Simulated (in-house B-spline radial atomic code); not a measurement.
**As²¹⁺: starting-point dependence of G0W0 and RPA**

Aim: see how far the highest quasi-particle level and the RPA correlation energy of As²¹⁺ depend on the orbitals that they are built on.

Program: an in-house B-spline radial atomic code, version 1. Level of theory: RPA, second order, AC-SOSEX and G0W0 (contour deformation) on a non-relativistic mean field, all electrons; no spin-orbit coupling, Breit or QED terms. These are calculated values, not measurements, unless marked.

## 1. The atom as given

```
element               : arsenic (Z = 33)
charge                : +21
electrons             : 12
configuration         : [Ne] 3s2
next ion, run as well : [Ne] 3s1
Hamiltonian           : non-relativistic, point nucleus
starts                : Hartree-Fock, PBE, TPSS, r2SCAN, PBE0
```

The outer shells:

As21+
```
[Ne] core
3s [↑↓]
```

## 2. Run with the Hartree-Fock start

Settings, as recorded:

```ini
Z = 33
electrons = 12.0
configuration = [Ne] 3s2
hamiltonian = nr
method = hf
lmax = 9
spin_polarised = False
box_radius = 3.94
intervals = 46
```

Launch:

```console
python run_gw.py task.json out
```

One command runs all members of the session, one after another, from task.json.

The program writes no log. Results of the run, from its result record (rounded, main fields):

```text
status: converged
energies [hartree]:
  mean_field: -1971.841743
  exx_total: -1971.841743
  exchange: -55.22945792
  rpa: -0.81121976
  rpa_summed: -0.80750002
  direct_second_order: -0.86927986
  second_order_exchange: 0.32048826
  sosex: 0.29966234
rpa_by_multipole [hartree]: [-0.153336, -0.416131, -0.130046, -0.0643244, -0.022931, -0.0102131, -0.0052097, -0.0029183, -0.00175047, -0.000556348, -8.38803e-05]
polarisability [bohr^3: independent particles, RPA]: [0.108165, 0.0728914]
gap [hartree]: 3.195199
levels [hartree]:
  - {"name": "3s", "occ": 1, "e": -32.92693, "sx": -2.299227, "vxc": -2.299227, "sc": -0.146721, "z": 0.9841275, "qp": -33.07398, "tail": -0.0003270602}
  - {"name": "2p", "occ": 1, "e": -82.11592, "sx": -7.578615, "vxc": -7.578615, "sc": 0.1187589, "z": 0.9928266, "qp": -81.99797, "tail": -0.0008102344}
  - {"name": "2s", "occ": 1, "e": -88.06985, "sx": -7.948011, "vxc": -7.948011, "sc": -0.09799009, "z": 0.8652246, "qp": -88.1685, "tail": -0.000662816}
  - {"name": "1s", "occ": 1, "e": -465.953, "sx": -22.24638, "vxc": -22.24638, "sc": 0.827278, "z": 0.9863187, "qp": -465.126, "tail": -0.0002188003}
  - {"name": "3p", "occ": 0, "e": -29.73173, "sx": -0.8645669, "vxc": -0.8645669, "sc": -0.09087483, "z": 0.9833622, "qp": -29.823, "tail": -0.0003910112}
ion_energies [hartree]:
  mean_field: -1938.921546
  exx_total: -1938.921546
  exchange: -53.88469135
  rpa: -0.68079533
  rpa_summed: -0.67734998
  direct_second_order: -0.7081982
  second_order_exchange: 0.27250613
  sosex: 0.26265266
```

Run time: 2.5 s. Hardware: 1 thread, shared host.

In the record, exx_total is the Hartree-Fock functional on the start's orbitals, rpa_summed the RPA energy up to lmax and rpa the same with the tail beyond it, gap the smallest same-spin excitation energy of the start. For a level, e is the start's value, sx and sc the exchange and correlation self-energies, vxc the start's own term, z the quasi-particle weight, and qp = e + sx − vxc + sc + tail. Deeper levels of weight under 0.85 meet poles of the self-energy and are not shown.

G0W0 moves 3s down by 4.00 eV, to -899.99 eV.

The largest part of the RPA energy comes from multipole 1 (52 % of the sum).

## 3. Run with the PBE start

Settings: those of step 2 with these lines changed.

```diff
@@ -4,3 +4,3 @@
 hamiltonian = nr
-method = hf
+method = pbe,pbe
 lmax = 9
```

Results of the run:

```text
status: converged
energies [hartree]:
  mean_field: -1972.007561
  exx_total: -1971.834892
  exchange: -55.20081343
  rpa: -0.90921327
  rpa_summed: -0.90547785
  direct_second_order: -1.0242847
  second_order_exchange: 0.39216207
  sosex: 0.34483402
rpa_by_multipole [hartree]: [-0.160695, -0.494114, -0.140087, -0.0662921, -0.0233544, -0.0103394, -0.00525555, -0.00293737, -0.00175924, -0.000559176, -8.40438e-05]
polarisability [bohr^3: independent particles, RPA]: [0.19064, 0.101579]
gap [hartree]: 1.747249
levels [hartree]:
  - {"name": "3s", "occ": 1, "e": -32.33222, "sx": -2.328548, "vxc": -1.732465, "sc": -0.1809968, "z": 0.9713072, "qp": -33.10963, "tail": -0.0003275054}
  - {"name": "2p", "occ": 1, "e": -79.70971, "sx": -7.575396, "vxc": -5.166734, "sc": 0.1573714, "z": 0.9866952, "qp": -81.96181, "tail": -0.0008089611}
  - {"name": "2s", "occ": 1, "e": -84.99708, "sx": -7.908253, "vxc": -4.841045, "sc": 0.126422, "z": 0.9728022, "qp": -87.93861, "tail": -0.0007457299}
  - {"name": "1s", "occ": 1, "e": -457.4456, "sx": -22.23782, "vxc": -13.72666, "sc": 1.049597, "z": 0.9705639, "qp": -464.9074, "tail": -0.0002197445}
  - {"name": "3p", "occ": 0, "e": -30.58498, "sx": -0.8935667, "vxc": -1.757135, "sc": -0.1198758, "z": 0.9655083, "qp": -29.84168, "tail": -0.0003931742}
ion_energies [hartree]:
  mean_field: -1938.945689
  exx_total: -1938.9153
  exchange: -53.85323443
  rpa: -0.72822017
  rpa_summed: -0.72476289
  direct_second_order: -0.76773346
  second_order_exchange: 0.31387909
  sosex: 0.29463103
```

Run time: 2.6 s. Hardware: 1 thread, shared host.

G0W0 moves 3s down by 21.2 eV, to -900.96 eV.

## 4. Run with the TPSS start

Settings: those of step 3 with these lines changed.

```diff
@@ -4,3 +4,3 @@
 hamiltonian = nr
-method = pbe,pbe
+method = tpss,tpss
 lmax = 9
```

Results of the run:

```text
status: converged
energies [hartree]:
  mean_field: -1972.386948
  exx_total: -1971.837276
  exchange: -55.2082792
  rpa: -0.90473897
  rpa_summed: -0.90101374
  direct_second_order: -1.0170304
  second_order_exchange: 0.38890531
  sosex: 0.34286997
rpa_by_multipole [hartree]: [-0.160116, -0.491046, -0.139551, -0.0661281, -0.0232938, -0.0103119, -0.00524141, -0.00292942, -0.00175446, -0.000557644, -8.38307e-05]
polarisability [bohr^3: independent particles, RPA]: [0.187354, 0.100714]
gap [hartree]: 1.782462
levels [hartree]:
  - {"name": "3s", "occ": 1, "e": -32.33943, "sx": -2.324433, "vxc": -1.735659, "sc": -0.1798723, "z": 0.9718468, "qp": -33.10841, "tail": -0.0003264296}
  - {"name": "2p", "occ": 1, "e": -79.76255, "sx": -7.574576, "vxc": -5.217809, "sc": 0.1551045, "z": 0.9871974, "qp": -81.96502, "tail": -0.0008070606}
  - {"name": "2s", "occ": 1, "e": -85.14675, "sx": -7.914823, "vxc": -4.993931, "sc": 0.1234906, "z": 0.9725595, "qp": -87.9449, "tail": -0.0007434816}
  - {"name": "1s", "occ": 1, "e": -458.1149, "sx": -22.24529, "vxc": -14.40259, "sc": 1.025531, "z": 0.9731576, "qp": -464.9323, "tail": -0.0002195886}
  - {"name": "3p", "occ": 0, "e": -30.55697, "sx": -0.8905807, "vxc": -1.723958, "sc": -0.1178984, "z": 0.9664899, "qp": -29.84189, "tail": -0.0003919415}
ion_energies [hartree]:
  mean_field: -1939.363644
  exx_total: -1938.917695
  exchange: -53.86177022
  rpa: -0.72565196
  rpa_summed: -0.7222036
  direct_second_order: -0.76454665
  second_order_exchange: 0.31192861
  sosex: 0.2931526
```

It took 2.7 s on 1 thread, shared host.

Highest level 3s: -880.00 eV in the start, -900.93 eV after G0W0, weight 0.97.

## 5. Run with the r2SCAN start

Settings: those of step 4 with these lines changed.

```diff
@@ -4,3 +4,3 @@
 hamiltonian = nr
-method = tpss,tpss
+method = r2scan
 lmax = 9
```

Results of the run:

```text
status: converged
energies [hartree]:
  mean_field: -1972.270378
  exx_total: -1971.837673
  exchange: -55.2148177
  rpa: -0.89638912
  rpa_summed: -0.89268418
  direct_second_order: -1.0039531
  second_order_exchange: 0.38306591
  sosex: 0.33920305
rpa_by_multipole [hartree]: [-0.159184, -0.485525, -0.138262, -0.065781, -0.0231685, -0.0102556, -0.00521255, -0.00291317, -0.00174467, -0.000554026, -8.34765e-05]
polarisability [bohr^3: independent particles, RPA]: [0.182203, 0.0993537]
gap [hartree]: 1.840725
levels [hartree]:
  - {"name": "3s", "occ": 1, "e": -32.34701, "sx": -2.316278, "vxc": -1.73501, "sc": -0.1773408, "z": 0.9728498, "qp": -33.10594, "tail": -0.0003218252}
  - {"name": "2p", "occ": 1, "e": -79.99532, "sx": -7.578731, "vxc": -5.45426, "sc": 0.1493674, "z": 0.9883188, "qp": -81.97123, "tail": -0.0008040767}
  - {"name": "2s", "occ": 1, "e": -85.41974, "sx": -7.92257, "vxc": -5.273552, "sc": 0.1126144, "z": 0.9712927, "qp": -87.95688, "tail": -0.0007387618}
  - {"name": "1s", "occ": 1, "e": -458.5791, "sx": -22.23978, "vxc": -14.86644, "sc": 0.9986151, "z": 0.9757082, "qp": -464.9541, "tail": -0.0002192539}
  - {"name": "3p", "occ": 0, "e": -30.50628, "sx": -0.8860489, "vxc": -1.665417, "sc": -0.1134176, "z": 0.968471, "qp": -29.84072, "tail": -0.0003869427}
ion_energies [hartree]:
  mean_field: -1939.326771
  exx_total: -1938.91805
  exchange: -53.87069794
  rpa: -0.7207812
  rpa_summed: -0.71735029
  direct_second_order: -0.75852457
  second_order_exchange: 0.3082036
  sosex: 0.29028022
```

It took 2.7 s on 1 thread, shared host.

G0W0 moves 3s down by 20.7 eV, to -900.86 eV.

## 6. Run with the PBE0 start

Settings: those of step 5 with these lines changed.

```diff
@@ -4,3 +4,3 @@
 hamiltonian = nr
-method = r2scan
+method = pbe0
 lmax = 9
```

Results of the run:

```text
status: converged
energies [hartree]:
  mean_field: -1972.088009
  exx_total: -1971.838006
  exchange: -55.20881995
  rpa: -0.8774425
  rpa_summed: -0.87371073
  direct_second_order: -0.96923932
  second_order_exchange: 0.3661662
  sosex: 0.32983259
rpa_by_multipole [hartree]: [-0.158755, -0.467872, -0.137163, -0.0657886, -0.023248, -0.0103081, -0.00524439, -0.00293282, -0.00175719, -0.000558525, -8.40084e-05]
polarisability [bohr^3: independent particles, RPA]: [0.159234, 0.0921956]
gap [hartree]: 2.112455
levels [hartree]:
  - {"name": "3s", "occ": 1, "e": -32.49305, "sx": -2.321031, "vxc": -1.886658, "sc": -0.171375, "z": 0.9756207, "qp": -33.09912, "tail": -0.0003276137}
  - {"name": "2p", "occ": 1, "e": -80.32656, "sx": -7.576345, "vxc": -5.785533, "sc": 0.1450679, "z": 0.9893121, "qp": -81.97311, "tail": -0.0008090322}
  - {"name": "2s", "occ": 1, "e": -85.7806, "sx": -7.918841, "vxc": -5.633404, "sc": 0.09410783, "z": 0.9659406, "qp": -87.97267, "tail": -0.0007391654}
  - {"name": "1s", "occ": 1, "e": -459.5781, "sx": -22.23991, "vxc": -15.86244, "sc": 0.9772994, "z": 0.9775301, "qp": -464.9785, "tail": -0.0002176932}
  - {"name": "3p", "occ": 0, "e": -30.38059, "sx": -0.8861519, "vxc": -1.5412, "sc": -0.1105004, "z": 0.9721478, "qp": -29.83644, "tail": -0.0003950774}
ion_energies [hartree]:
  mean_field: -1939.051109
  exx_total: -1938.918139
  exchange: -53.86186864
  rpa: -0.71354431
  rpa_summed: -0.71008975
  direct_second_order: -0.74828357
  second_order_exchange: 0.29915884
  sosex: 0.28386598
```

Run time: 2.7 s. Hardware: 1 thread, shared host.

Highest level 3s: -884.18 eV in the start, -900.67 eV after G0W0, weight 0.98.

## 7. Comparison

```tsv
start	level	mean field (eV)	G0W0 (eV)	weight	RPA (hartree)	RPA+SOSEX (hartree)	α, direct RPA (bohr³)	time	miss (eV)
Hartree-Fock	3s	-895.99	-899.99	0.984	-0.81122	-0.51156	0.07289	2.5 s	-11.7
PBE	3s	-879.80	-900.96	0.971	-0.90921	-0.56438	0.1016	2.6 s	-10.7
TPSS	3s	-880.00	-900.93	0.972	-0.90474	-0.56187	0.1007	2.7 s	-10.8
r2SCAN	3s	-880.21	-900.86	0.973	-0.89639	-0.55719	0.09935	2.7 s	-10.8
PBE0	3s	-884.18	-900.67	0.976	-0.87744	-0.54761	0.09220	2.7 s	-11.0
```

The miss is the G0W0 removal energy (the level with its sign changed) less the semi-empirical ionisation energy, 911.70 ± 1 eV. Times are single runs on a shared host.

Removal energy from total energies of the two species (eV):

```tsv
start	mean field	HF functional	RPA	RPA+SOSEX	second order
Hartree-Fock	895.8	895.8	899.4	898.3	898.9
PBE	899.7	895.8	900.7	899.3	900.6
TPSS	898.6	895.8	900.7	899.3	900.6
r2SCAN	896.4	895.8	900.6	899.2	900.4
PBE0	899.0	895.8	900.3	899.0	900.0
```

## 8. What came out

| quantity | value |
| --- | --- |
| highest level, mean field (range over the runs) | -895.99 to -879.80 eV |
| highest level, G0W0 (range over the runs) | -900.96 to -899.99 eV |
| RPA correlation energy | -0.9092 to -0.8112 hartree |
| RPA+SOSEX | -0.5644 to -0.5116 hartree |
| semi-empirical ionisation energy (3s shell) | 911.70 ± 1 eV (NIST Atomic Spectra Database, ionization energies) |
| G0W0 removal energy less that value | -11.7 to -10.7 eV |

**Reading.** Across the starts the mean-field level varies by 16.2 eV and the G0W0 level by 0.97 eV (6.0 % as much). Semilocal starts leave the level too high; G0W0 lowers it by 21 eV. The RPA energy is largest in size on PBE and smallest on Hartree-Fock, 11 % apart; over the runs it loosely follows the gap of the start, as smaller excitation energies give more correlation. All runs miss the semi-empirical ionisation energy, 911.70 ± 1 eV, by about -10.8 eV (-1.2 %), far more than they differ among themselves. Relativity, left out here, binds an s electron more tightly: it works in the direction of closing this gap. Read as a removal energy, the bare PBE level is off by -31.9 eV (-3.5 %) and the nearest bare level, Hartree-Fock's, by -15.7 eV. As differences of total energies the mean miss over the starts is 14 eV for mean field, 11 eV for RPA, 13 eV for RPA+SOSEX.
